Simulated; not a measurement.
**Si4NiPt3: what a guessed cell relaxes into**

The task: take a trial cell of Si4NiPt3 to zero force and stress.

Computed with an electronic-structure code (DFT PBE, scalar-relativistic, plane waves, PAW, unless a step's input says otherwise).

**1. Starting point**

The structure is trigonal, space group R3 (No. 146). The conventional cell has a = 6.959 Å, b = 6.959 Å, c = 8.523 Å, α = 90.00°, β = 90.00°, γ = 120.00°. Si (site symmetry 1) has 5 Pt at 2.45 to 2.71 Å and 2 Ni at 2.64 to 2.71 Å as nearest neighbours. Around Si (site symmetry 3) lie 1 Ni at 2.45 Å and 6 Pt at 2.64 to 2.71 Å. Ni (site symmetry 3) has 7 Si at 2.45 to 2.71 Å as nearest neighbours. Pt (site symmetry 1) has 7 Si at 2.45 to 2.71 Å as nearest neighbours.

Coordinates:

```
CELL_PARAMETERS angstrom
3.47936 2.00881 2.84088
-3.47936 2.00881 2.84088
0.00000 -4.01762 2.84088
ATOMIC_POSITIONS crystal
Si 0.36010 0.63990 0.86010
Si 0.63990 0.86010 0.36010
Si 0.13990 0.13990 0.13990
Si 0.86010 0.36010 0.63990
Ni 0.85300 0.85300 0.85300
Pt 0.64700 0.35300 0.14700
Pt 0.35300 0.14700 0.64700
Pt 0.14700 0.64700 0.35300
```

The start is an ordering of an alloy on its end members' structure types: elements ordered on the sites of the SiNi type, Ni/Pt on Ni (R3, No. 146).

**2. Probe: one point on a coarse mesh**

Contents of input.yaml:

```yaml
crystal:
  lattice:
    - [3.47935922, 2.00880898, 2.84088491]
    - [-3.47935922, 2.00880898, 2.84088491]
    - [0.0, -4.01761797, 2.84088491]
  atoms:
    - { symbol: Si, position: [0.36009999, 0.63990001, 0.86009999] }
    - { symbol: Si, position: [0.63990001, 0.86009999, 0.36009999] }
    - { symbol: Si, position: [0.13990001, 0.13990001, 0.13990001] }
    - { symbol: Si, position: [0.86009999, 0.36009999, 0.63990001] }
    - { symbol: Ni, position: [0.85299999, 0.85299999, 0.85299999], spin: 2.0 }
    - { symbol: Pt, position: [0.64700001, 0.35299999, 0.14700001] }
    - { symbol: Pt, position: [0.35299999, 0.14700001, 0.64700001] }
    - { symbol: Pt, position: [0.14700001, 0.64700001, 0.35299999] }
basis:
  ecutwfc: 420
kpoints:
  mp_grid: { grid: [4, 4, 4] }
hamiltonian:
  xc: pbe
scf:
  occupations: { method: gaussian, width: 0.1 }
  lower_state_search: "off"
output:
  forces: true
  stress: true
  eigenvalues: true
  populations: true
magnetization:
  spin_polarized: true
```

Run with:

```sh
$ dft run input.yaml --threads 4 --pin off --max-ram 8192MiB --backend cpu --events-out ev --progress --plain --runs-dir out
```

The program printed, shortened:

```text
[...]
SCF converged after 16 iterations
Magnetization: 0.0000 μB (44.0000 up, 44.0000 down)
Absolute magnetization: 0.0000 μB (∫|ρ↑−ρ↓|, with the PAW one-centre terms)
Spin contamination: 0.0000 ħ² per cell (⟨S²⟩ above its minimum at these occupations)
[...]
Free energy (F): -45953.853877 eV
[...]
E sigma→0 (E₀):  -45953.843672 eV
Entropy (-TS):   -0.020410 eV (-2.551 meV/atom)
Fermi energy:    16.287991 eV
[...]
--- Forces (eV/Å), atoms counted from 1 ---
  atom   1  Si    -0.88945020     0.61033770    -0.02473096
  atom   2  Si     0.97329306     0.46511762    -0.02473096
  atom   3  Si     0.00000000    -0.00000000     0.05627178
[...]
  atom   7  Pt    -0.58274497    -0.71481003     0.18587917
  atom   8  Pt    -0.32767116     0.86207696     0.18587917
[...]
--- Stress (GPa, compression-positive) ---
       -6.134186      -0.000000      -0.000000
        0.000000      -6.134186       0.000000
       -0.000000       0.000000      -7.478079
  P = ⅓ Tr σ = -6.5822 GPa (-65.822 kbar)
--- Band table (eV; the first three rows and the last of 28) ---
[...]
--- Löwdin populations: 8 sites ---
  site symbol       q [e]    m [muB]
     0     Si      4.1866     0.0000
     1     Si      4.1866     0.0000
     2     Si      4.1827     0.0000
     3     Si      4.1866     0.0000
     4     Ni     17.4641    -0.0000
     5     Pt     17.6491     0.0000
     6     Pt     17.6491     0.0000
     7     Pt     17.6491     0.0000
  spilling = 0.009616 (of n_electrons = 88.000000)
```

Wall time 16 s (4 threads of AMD EPYC (Zen 3), shared host); peak memory 0.56 GiB.

By site:

| atom | Löwdin electrons |
| --- | --- |
| Si1 | 4.19 |
| Si2 | 4.19 |
| Si3 | 4.18 |
| Si4 | 4.19 |
| Ni5 | 17.46 |
| Pt6 | 17.65 |
| Pt7 | 17.65 |
| Pt8 | 17.65 |

The Löwdin counts miss 0.85 of the 88 electrons, which the atomic orbitals do not span, so they are no charges.

From the probe: pressure -6.6 GPa, largest force 1.08 eV/Å, gap on this mesh none (metal). A cheap, loose relaxation comes first.

**3. Rough relaxation on the coarse mesh**

input.yaml: that of step 2 with these lines changed.

```diff
@@ -30 +30,6 @@
   spin_polarized: true
+relax:
+  adjacent_minimum: "off"
+  f_tol: 0.04
+  max_steps: 70
+  cell: { stress_tol: 0.4 }
```

Run with:

```sh
$ dft run input.yaml --threads 4 --pin off --max-ram 8192MiB --backend cpu --events-out ev --progress --plain --runs-dir out
```

The program printed:

```text
Warning: RAYON_NUM_THREADS=4 ignored (pool sized by the plan → 4); use --threads N
Engine: dft, x86_64-unknown-linux-gnu
Pseudopotentials: kind: paw
Pseudopotential: Si, paw, valence charge 4, recommended cutoff 420 eV (normal), Si.paw
Pseudopotential: Ni, paw, valence charge 18, recommended cutoff 420 eV (normal), Ni.paw
Pseudopotential: Pt, paw, valence charge 18, recommended cutoff 420 eV (normal), Pt.paw
Functional definition: PBE
  parameter kappa = 0.804
  parameter beta = 0.06672455060314922
  exchange = pbe_x(kappa = kappa, mu = beta*pi^2/3)
  correlation = pbe_c(beta = beta)
Crystal: 8 atoms, lattice volume = 119.136 Å³
Basis set: ecut = 420 eV, 2325 PW (Γ), exchange–correlation on 72×72×72 points (8 copies of the dense FFT grid, shifted against one another)
Bands: 54, of which v1, the nominal top of the filled ones, is band 44 counted from 1 (43 counted from 0)
Symmetry: 3 space group operations
Space group: R3 (ITA 146), of the structure as read, at distance tolerance 4.9e-5 Å
Magnetic group: BNS 146.10 (UNI 1240), of the structure as read, at distance tolerance 4.9e-5 Å
k-points: 14 of 64 (time reversal used)
Non-local potential: Si, projectors of the file, l = 0: 2, l = 1: 2, l = 2: 2
Non-local potential: Ni, projectors of the file, l = 0: 3, l = 1: 2, l = 2: 3, l = 3: 1
Non-local potential: Pt, projectors of the file, l = 0: 3, l = 1: 2, l = 2: 2, l = 3: 1
PAW form: soft (Blöchl's): semilocal exchange-correlation on the pseudo side does not see the compensation charge
PAW one-centre angular grid: Si, 110 points (default); XC on 64 Gauss nodes
PAW one-centre angular grid: Ni, 590 points (default); XC on 64 Gauss nodes
PAW one-centre angular grid: Pt, 590 points (default); XC on 64 Gauss nodes
Initial density: superposition of atomic densities (chi_scale 0.1, normalization cell)
Starting moments: Σ|m| = 2 μB on 1 of 8 sites
Initial wavefunctions: pseudopotential atomic-orbital guess
Functional: x = pbe(κ = 0.804, μ = 0.2195149727645171), c = pbe(β = 0.06672455060314922)
SCF iter   1: F=—  HF=-45957.882900 eV  |F-HF|=—  |Δ(HF+E_count)|=         —  Δρ=1.47e-1 (↑4.64e-2 ↓1.47e-1)  dr2=3.59e1  dr2_m=6.32e0  M=0.155 μB ∫|m|=0.280 μB  β_m=0.30  ethr=3.10e-3  ⟨swp⟩=6.9  Hψ=5719  notcnv=0
preconditioner: auto → Kerker (q_TF=auto, 2.594 Å⁻¹)  [metal: Δε(μ)=0.032 eV  Ē_g=7.393 eV  σ=0.100 eV  W_gap=0.18  n_scr=32 (ndim 8)  ℏωp=25.5 eV  f_vac=0.000  D(μ)=3.49/eV (n_scr^D=26)]
spin=Collinear: Kerker preconditioning applied to the charge; magnetization (m = ρ↑ − ρ↓) channel mixes plain (no charge-response kernel on spin).
SCF iter   2: F=—  HF=-45954.435560 eV  |F-HF|=—  |Δ(HF+E_count)|=    3.45e0  Δρ=8.58e-2 (↑8.58e-2 ↓2.12e-2)  dr2=5.85e0  dr2_m=2.03e0  M=0.736 μB ∫|m|=1.163 μB  β_m=0.30  ethr=3.10e-3  ⟨swp⟩=3.0  Hψ=3358  notcnv=0  defer=91
SCF iter   3: F=—  HF=-45953.935036 eV  |F-HF|=—  |Δ(HF+E_count)|=   5.01e-1  Δρ=9.51e-2 (↑4.11e-2 ↓9.51e-2)  dr2=6.02e0  dr2_m=4.78e0  M=0.325 μB ∫|m|=0.583 μB  β_m=0.30  ethr=3.10e-3  ⟨swp⟩=2.0  Hψ=3143  notcnv=0  defer=88
SCF iter   4: F=—  HF=-45953.376415 eV  |F-HF|=—  |Δ(HF+E_count)|=   5.59e-1  Δρ=5.80e-2 (↑5.80e-2 ↓4.94e-2)  dr2=2.73e-1  dr2_m=3.08e0  M=0.564 μB ∫|m|=0.936 μB  β_m=0.30  ethr=3.10e-3  ⟨swp⟩=2.0  Hψ=1947  notcnv=0  defer=87
Mixer restart at iter 4: flushing history
spin-set hold released at iteration 4 (the charge has settled, or the pull on large starting moments outlasts its swing): the magnetisation degrees of freedom join the quasi-Newton model from the next iteration; the mixer history was flushed
SCF iter   5: F=—  HF=-45953.564290 eV  |F-HF|=—  |Δ(HF+E_count)|=   1.88e-1  Δρ=5.27e-2 (↑3.97e-2 ↓5.27e-2)  dr2=5.44e-1  dr2_m=2.30e0  M=0.436 μB ∫|m|=0.726 μB  β_m=0.65  ethr=3.10e-4  ⟨swp⟩=2.0  Hψ=2339  notcnv=0  defer=87
SCF iter   6: F=—  HF=-45954.492012 eV  |F-HF|=—  |Δ(HF+E_count)|=   9.28e-1  Δρ=6.71e-2 (↑6.71e-2 ↓5.64e-2)  dr2=1.45e1  dr2_m=3.27e-2  M=0.550 μB ∫|m|=0.832 μB  β_m=0.19  ethr=3.10e-4  ⟨swp⟩=2.8  Hψ=3160  notcnv=0  defer=87  recentre
SCF iter   7: F=—  HF=-45953.729204 eV  |F-HF|=—  |Δ(HF+E_count)|=   7.63e-1  Δρ=2.94e-2 (↑2.94e-2 ↓2.51e-2)  dr2=8.34e-2  dr2_m=7.95e-1  M=0.375 μB ∫|m|=0.593 μB  β_m=0.43  ethr=3.10e-4  ⟨swp⟩=2.0  Hψ=3167  notcnv=0  defer=87
SCF iter   8: F=—  HF=-45953.851609 eV  |F-HF|=—  |Δ(HF+E_count)|=   1.22e-1  Δρ=7.58e-3 (↑7.58e-3 ↓7.83e-4)  dr2=5.10e-2  dr2_m=1.56e-2  M=0.089 μB ∫|m|=0.163 μB  β_m=0.72  ethr=9.48e-5  ⟨swp⟩=2.1  Hψ=2828  notcnv=0  defer=83
SCF iter   9: F=—  HF=-45953.854883 eV  |F-HF|=—  |Δ(HF+E_count)|=   3.27e-3  Δρ=2.61e-3 (↑2.51e-3 ↓2.61e-3)  dr2=2.82e-2  dr2_m=2.87e-4  M=0.016 μB ∫|m|=0.040 μB  β_m=0.86  ethr=5.80e-5  ⟨swp⟩=1.6  Hψ=1575  notcnv=0  defer=83
SCF iter  10: F=—  HF=-45953.853823 eV  |F-HF|=—  |Δ(HF+E_count)|=   1.06e-3  Δρ=6.31e-4 (↑2.66e-4 ↓6.31e-4)  dr2=3.46e-4  dr2_m=2.03e-4  M=-0.001 μB ∫|m|=0.012 μB  β_m=0.86  ethr=3.21e-5  ⟨swp⟩=1.4  Hψ=1502  notcnv=0  defer=83
SCF iter  11: F=—  HF=-45953.853898 eV  |F-HF|=—  |Δ(HF+E_count)|=   7.53e-5  Δρ=4.29e-4 (↑4.29e-4 ↓3.65e-4)  dr2=5.75e-4  dr2_m=2.44e-6  M=0.002 μB ∫|m|=0.003 μB  β_m=0.93  ethr=3.93e-7  ⟨swp⟩=2.1  Hψ=2116  notcnv=0  defer=83
SCF iter  12: F=—  HF=-45953.853865 eV  |F-HF|=—  |Δ(HF+E_count)|=   3.30e-5  Δρ=2.64e-4 (↑8.98e-5 ↓2.64e-4)  dr2=1.24e-4  dr2_m=8.80e-6  M=0.002 μB ∫|m|=0.004 μB  β_m=0.67  ethr=3.93e-7  ⟨swp⟩=1.4  Hψ=1476  notcnv=0  defer=83
SCF iter  13: F=—  HF=-45953.853855 eV  |F-HF|=—  |Δ(HF+E_count)|=   1.02e-5  Δρ=1.07e-4 (↑3.19e-5 ↓1.07e-4)  dr2=7.32e-6  dr2_m=5.19e-6  M=0.002 μB ∫|m|=0.002 μB  β_m=0.84  ethr=1.40e-7  ⟨swp⟩=1.4  Hψ=1462  notcnv=0  defer=83
SCF iter  14: F=—  HF=-45953.853877 eV  |F-HF|=—  |Δ(HF+E_count)|=   2.16e-5  Δρ=1.73e-5 (↑1.73e-5 ↓1.50e-5)  dr2=2.61e-8  dr2_m=2.80e-7  M=0.000 μB ∫|m|=0.001 μB  β_m=0.92  ethr=1.14e-10  ⟨swp⟩=9.7  Hψ=6817  notcnv=0
SCF iter  15: F=—  HF=-45953.853877 eV  |F-HF|=—  |Δ(HF+E_count)|=   9.20e-8  Δρ=1.05e-5 (↑1.05e-5 ↓7.53e-6)  dr2=3.38e-7  dr2_m=2.68e-9  M=0.000 μB ∫|m|=0.000 μB  β_m=0.96  ethr=2.96e-11  ⟨swp⟩=3.5  Hψ=4465  notcnv=0
SCF iter  16: F=-45953.853877 eV  HF=-45953.853877 eV  |F-HF|=3.62e-9  |Δ(HF+E_count)|=   1.89e-8  Δρ=1.02e-6 (↑7.20e-7 ↓1.02e-6)  dr2=3.73e-9  dr2_m=4.74e-11  M=0.000 μB ∫|m|=0.000 μB  ethr=2.96e-11  ⟨swp⟩=2.0  Hψ=4217  notcnv=0
WARN: the starting moments were not kept: the SCF closed with an absolute magnetisation of 1.4e-5 μB, where they sum to 2 μB in size (1 site). That is at most 0.1 of that sum. Measured as dr2_m measures the in/out step, that magnetisation stands 3.6e-11 eV from none, at or under the dr2_threshold of 1.0e-7 eV: it is no larger than a step whose dr2_m would equal this threshold. The system may hold no moment; this SCF shows only that its start led to no more than that. To try another start: raise the starting moments (crystal.atoms[].spin, magnetization.per_species, magnetization.initial_magnetization, or on a non-collinear deck that types none of these the spinor_matrix: blocks that start its atoms; where the total moment is fixed, keep their sum and leave initial_magnetization as it is; typed ones take the place of any that the run laid by itself, positive ones on a crystal's lanthanoids without a Hubbard term where scf.initial_density.shell_occupations: [] is typed) or, if the notice of its spin-set hold's release reads "site moments contracting" or "site moments show no strong build", lengthen the hold (scf.mixing.spin_hold: { on: { confirm: 4 } }). Each may lead to a state that holds a moment. A second SCF, from the converged charge density, with the starting moments and any scf.initial_density.shell_occupations laid on it anew, would have followed, and was not run: the deck does not ask for one (magnetization.retry_lost_moments is false, the default). To let it run, set magnetization.retry_lost_moments: true and run the deck again, where that key's refused combinations let it; where memory then withholds it, that run's warning says so.
SCF 1 converged in 16 iterations: F = -45953.853877 eV  dr2 = 3.73e-9
relax step   1: F+E_penalty+E_count = -45953.85387691 eV  Δ(F+E_penalty+E_count) = +0.000e0 eV  max|allowed force component| = 1.075e0 eV/Å  Δτ_max = 0.0000 Å  P = -6.582 GPa  Ω = 119.136 Å³  (16 SCF iters, dr2 threshold 1.00e-7 eV, accepted)
[... from here on, the SCF cycles and remarks between the steps are left out ...]
relax step   2: F+E_penalty+E_count = -45954.32814278 eV  Δ(F+E_penalty+E_count) = -4.743e-1 eV  max|allowed force component| = 7.414e-1 eV/Å  Δτ_max = 0.0881 Å  P = +4.954 GPa  Ω = 110.221 Å³  energy of the carried Pulay correction = +2.676e-3 eV  (10 SCF iters, dr2 threshold 8.00e-7 eV, accepted)
relax step   3: F+E_penalty+E_count = -45954.62158412 eV  Δ(F+E_penalty+E_count) = -2.934e-1 eV  max|allowed force component| = 6.785e-1 eV/Å  Δτ_max = 0.0812 Å  P = +1.922 GPa  Ω = 111.922 Å³  energy of the carried Pulay correction = +2.149e-3 eV  (9 SCF iters, dr2 threshold 8.00e-7 eV, accepted)
relax step   4: F+E_penalty+E_count = -45955.00569090 eV  Δ(F+E_penalty+E_count) = -3.841e-1 eV  max|allowed force component| = 4.595e-1 eV/Å  Δτ_max = 0.1764 Å  P = +0.657 GPa  Ω = 113.756 Å³  energy of the carried Pulay correction = +1.590e-3 eV  (10 SCF iters, dr2 threshold 8.00e-7 eV, accepted)
relax step   5: F+E_penalty+E_count = -45955.06140807 eV  Δ(F+E_penalty+E_count) = -5.572e-2 eV  max|allowed force component| = 3.584e-1 eV/Å  Δτ_max = 0.2000 Å  P = +1.520 GPa  Ω = 116.256 Å³  energy of the carried Pulay correction = +8.423e-4 eV  (11 SCF iters, dr2 threshold 8.00e-7 eV, accepted)
relax step   6: F+E_penalty+E_count = -45955.13646158 eV  Δ(F+E_penalty+E_count) = -7.505e-2 eV  max|allowed force component| = 7.194e-2 eV/Å  Δτ_max = 0.0921 Å  P = -1.017 GPa  Ω = 116.225 Å³  energy of the carried Pulay correction = +8.515e-4 eV  (9 SCF iters, dr2 threshold 8.00e-7 eV, accepted)
relax step   7: F+E_penalty+E_count = -45955.14103705 eV  Δ(F+E_penalty+E_count) = -4.575e-3 eV  max|allowed force component| = 4.394e-2 eV/Å  Δτ_max = 0.0118 Å  P = -0.001 GPa  Ω = 115.675 Å³  energy of the carried Pulay correction = +1.015e-3 eV  (8 SCF iters, dr2 threshold 8.00e-7 eV, accepted)
relax step   8: F+E_penalty+E_count = -45955.14138209 eV  Δ(F+E_penalty+E_count) = -3.450e-4 eV  max|allowed force component| = 1.654e-2 eV/Å  Δτ_max = 0.0075 Å  P = -0.021 GPa  Ω = 115.699 Å³  energy of the carried Pulay correction = +1.008e-3 eV  (8 SCF iters, dr2 threshold 1.21e-7 eV, accepted)
relax step   9: F+E_penalty+E_count = -45955.14040132 eV  Δ(F+E_penalty+E_count) = +9.808e-4 eV  max|allowed force component| = 1.655e-2 eV/Å  Δτ_max = 0.0000 Å  P = -0.017 GPa  Ω = 115.699 Å³  stress off target by 6.51e-2 GPa  SCF on the basis re-selected at this cell (its energy is not comparable with the rows above)  (6 SCF iters)
basis re-selected at this cell: Δ(F+E_penalty+E_count) = +9.808e-4 eV, ΔP = +0.004 GPa vs the last step (what re-selecting the basis moved, of the pressure what is left beyond the Pulay correction that the steps carried, after the strain that the cell walked since its last selection, with what the two solves' SCF thresholds leave and, on support functions, any second-order correction that the steps lacked; it is no measure of the basis error at this ecutwfc). This SCF's stress stands 6.51e-2 GPa from its target on what of the cell is left free (relax.cell.stress_tol is 4.00e-1 GPa) and its largest allowed force component is 1.66e-2 eV/Å (relax.f_tol is 4.00e-2 eV/Å): within both
SCF converged after 6 iterations
Magnetization: 0.0000 μB (44.0000 up, 44.0000 down)
Absolute magnetization: 0.0000 μB (∫|ρ↑−ρ↓|, with the PAW one-centre terms)
Spin contamination: 0.0000 ħ² per cell (⟨S²⟩ above its minimum at these occupations)
Per-site moments (μB) at R_I (Å): [(-1.0014038050784956e-8, 0.9757795088374568), (-1.0014037776629476e-8, 0.9757795088374566), (3.241738682490687e-10, 1.0054957145130345), (-1.001403817703718e-8, 0.9757795088374566), (1.3478665576915835e-7, 0.9757795088374566), (-3.6617166734801522e-9, 1.0054957145130348), (-3.6617161944494796e-9, 1.005495714513035), (-3.661716455084045e-9, 1.0054957145130345)]
Free energy (F): -45955.140401 eV
Harris-Foulkes:  -45955.140401 eV  (|F-HF|=7.79e-10)
Internal energy: -45955.132603 eV  (E = F + TS)
E sigma→0 (E₀):  -45955.136502 eV
Entropy (-TS):   -0.007798 eV (-0.975 meV/atom)
Fermi energy:    16.715695 eV
--- Per-component energies (eV) ---
  E_band       = -955.957356
  E_kinetic    = 2369.679022
  E_local      = -10789.815602  (includes V_loc(G=0)·N_el)
  E_nonlocal   = 1333.676970
  E_hartree    = 4376.237372
  E_xc         = -1097.512813
  E_vxc        = -1213.848470  (∫ρ·V_xc dr)
  E_paw        = -32045.254269  (= ΣΔE_a)
  E_vpaw       = -1408.121517  (= ΣTr[D̂ρ^β])
  E_aug_tail   = 0.001120  (compensation charges beyond the density's cutoff)
  E_ewald      = -10102.144404
  E_smearing   = -0.007798  (= −TS)
  E_closure    = -0.000000  (closes the sum)
  Σ components = -45955.140401   (vs F -45955.140401, Δ=0.00e0)
--- Forces (eV/Å), atoms counted from 1 ---
  atom   1  Si    -0.00375672    -0.00186036    -0.00430152
  atom   2  Si     0.00026724     0.00418360    -0.00430152
  atom   3  Si     0.00000000    -0.00000000     0.00218374
  atom   4  Si     0.00348948    -0.00232324    -0.00430152
  atom   5  Ni    -0.00000000    -0.00000000     0.01655423
  atom   6  Pt     0.00087114    -0.00146152    -0.00193916
  atom   7  Pt    -0.00170128    -0.00002367    -0.00193916
  atom   8  Pt     0.00083014     0.00148519    -0.00193916
  max |Σ_I F_I| component: 1.59e-5 eV/Å
--- Stress (GPa, compression-positive) ---
        0.006471       0.000000      -0.000000
       -0.000000       0.006471       0.000000
       -0.000000       0.000000      -0.065088
  P = ⅓ Tr σ = -0.0174 GPa (-0.174 kbar)
--- Band table (eV; the first three rows and the last of 28) ---
  k-point 0 ↑: bands = ["-86.9375", "-82.7417", "-82.7391", "-82.7391", "-47.3788", "-47.3311", "-47.3311", "-37.0321", "-37.0195", "-37.0195", "-36.9848", "-36.9848", "-36.9743", "-36.9592", "-36.9592", "-36.9338", "3.5768", "6.9321", "7.6183", "7.6183", "10.3918", "10.5531", "10.5531", "10.7957", "10.7957", "10.9382", "12.0915", "12.0915", "12.3736", "12.4872", "12.4872", "12.8814", "13.2685", "13.2685", "13.4234", "13.6225", "13.9965", "13.9965", "14.4278", "14.4278", "14.8877", "15.0273", "15.0273", "16.7734", "16.7734", "17.2498", "17.8392", "17.8392", "18.1319", "19.0824", "19.0824", "19.3590", "20.6462", "20.6462"]
[... 3 lines left out ...]
--- Relaxed structure (8 steps of the walk, 8 accepted, 1 SCFs on fresh bases) ---
  F+E_penalty+E_count = -45955.14040132 eV   max|allowed force component| = 1.655e-2 eV/Å   (the final SCF, on the basis selected at the relaxed cell)
  cell:  # Å, volume = 115.6993 Å³
    - [3.5152688953626536, 2.0295414414258572, 2.702855925125705]
    - [-3.5152688953626536, 2.0295414414258572, 2.702855925125705]
    - [1.3982882796530097e-18, -4.059082887608781, 2.7028559215536823]
  atoms:
    - { symbol: Si, position: [0.34568147304842367, 0.6890084099526413, 0.8139586275371642] }
    - { symbol: Si, position: [0.6890084099526413, 0.8139586275371642, 0.3456814730484236] }
    - { symbol: Si, position: [0.1645791118197014, 0.1645791118197014, 0.16457911181970136] }
    - { symbol: Si, position: [0.8139586275371644, 0.3456814730484238, 0.6890084099526415] }
    - { symbol: Ni, position: [0.81847031371992, 0.81847031371992, 0.8184703137199199] }
    - { symbol: Pt, position: [0.6873469872054991, 0.2911834857310905, 0.18977159098555962] }
    - { symbol: Pt, position: [0.29118348573109054, 0.18977159098555968, 0.687346987205499] }
    - { symbol: Pt, position: [0.18977159098555965, 0.6873469872054991, 0.2911834857310905] }
--- Löwdin populations: 8 sites ---
  site symbol       q [e]    m [muB]
     0     Si      4.1665    -0.0000
     1     Si      4.1665    -0.0000
     2     Si      4.1380     0.0000
     3     Si      4.1665    -0.0000
     4     Ni     17.4974     0.0000
     5     Pt     17.6727    -0.0000
     6     Pt     17.6727    -0.0000
     7     Pt     17.6727    -0.0000
  spilling = 0.009623 (of n_electrons = 88.000000)
```

Run time: 1.9 min. Hardware: 4 threads of AMD EPYC (Zen 3), shared host; peak memory 0.6 GiB.

The steps of the relaxation:

| step | energy from step 1 (eV/cell) | largest force component (eV/Å) | pressure (GPa) | volume (Å³) |
| --- | --- | --- | --- | --- |
| 1 | 0.0000 | 1.0755 | -6.58 | 119.14 |
| 2 | -0.4743 | 0.7414 | 4.95 | 110.22 |
| 3 | -0.7677 | 0.6785 | 1.92 | 111.92 |
| 4 | -1.1518 | 0.4595 | 0.66 | 113.76 |
| 5 | -1.2075 | 0.3584 | 1.52 | 116.26 |
| 6 | -1.2826 | 0.0719 | -1.02 | 116.22 |
| 7 | -1.2872 | 0.0439 | 0.00 | 115.68 |
| 8 | -1.2875 | 0.0165 | -0.02 | 115.70 |
| 9 | -1.2865 | 0.0166 | -0.02 | 115.70 |

Step 1 is the start. Step 9 repeats the geometry before it on a plane-wave basis chosen anew for that cell, so its energy need not be comparable with the rows above.

Lengths and angles in the start's conventional setting:

|  | before | after | change |
| --- | --- | --- | --- |
| a (Å) | 6.959 | 7.031 | +1.0 % |
| b (Å) | 6.959 | 7.031 | +1.0 % |
| c (Å) | 8.523 | 8.109 | -4.9 % |
| volume (Å³/atom) | 14.89 | 14.46 | -2.9 % |
| shortest distance (Å) | 2.445 | 2.366 | -3.3 % |
| space group (0.01 Å) | R3 | R3 | same |

The run keeps the 3 symmetry operations of the start, so it could not have lowered the symmetry.

By site:

| atom | Löwdin electrons |
| --- | --- |
| Si1 | 4.17 |
| Si2 | 4.17 |
| Si3 | 4.14 |
| Si4 | 4.17 |
| Ni5 | 17.50 |
| Pt6 | 17.67 |
| Pt7 | 17.67 |
| Pt8 | 17.67 |

The Löwdin counts miss 0.85 of the 88 electrons, which the atomic orbitals do not span, so they are no charges.

(Continued in part 2 of 3.)
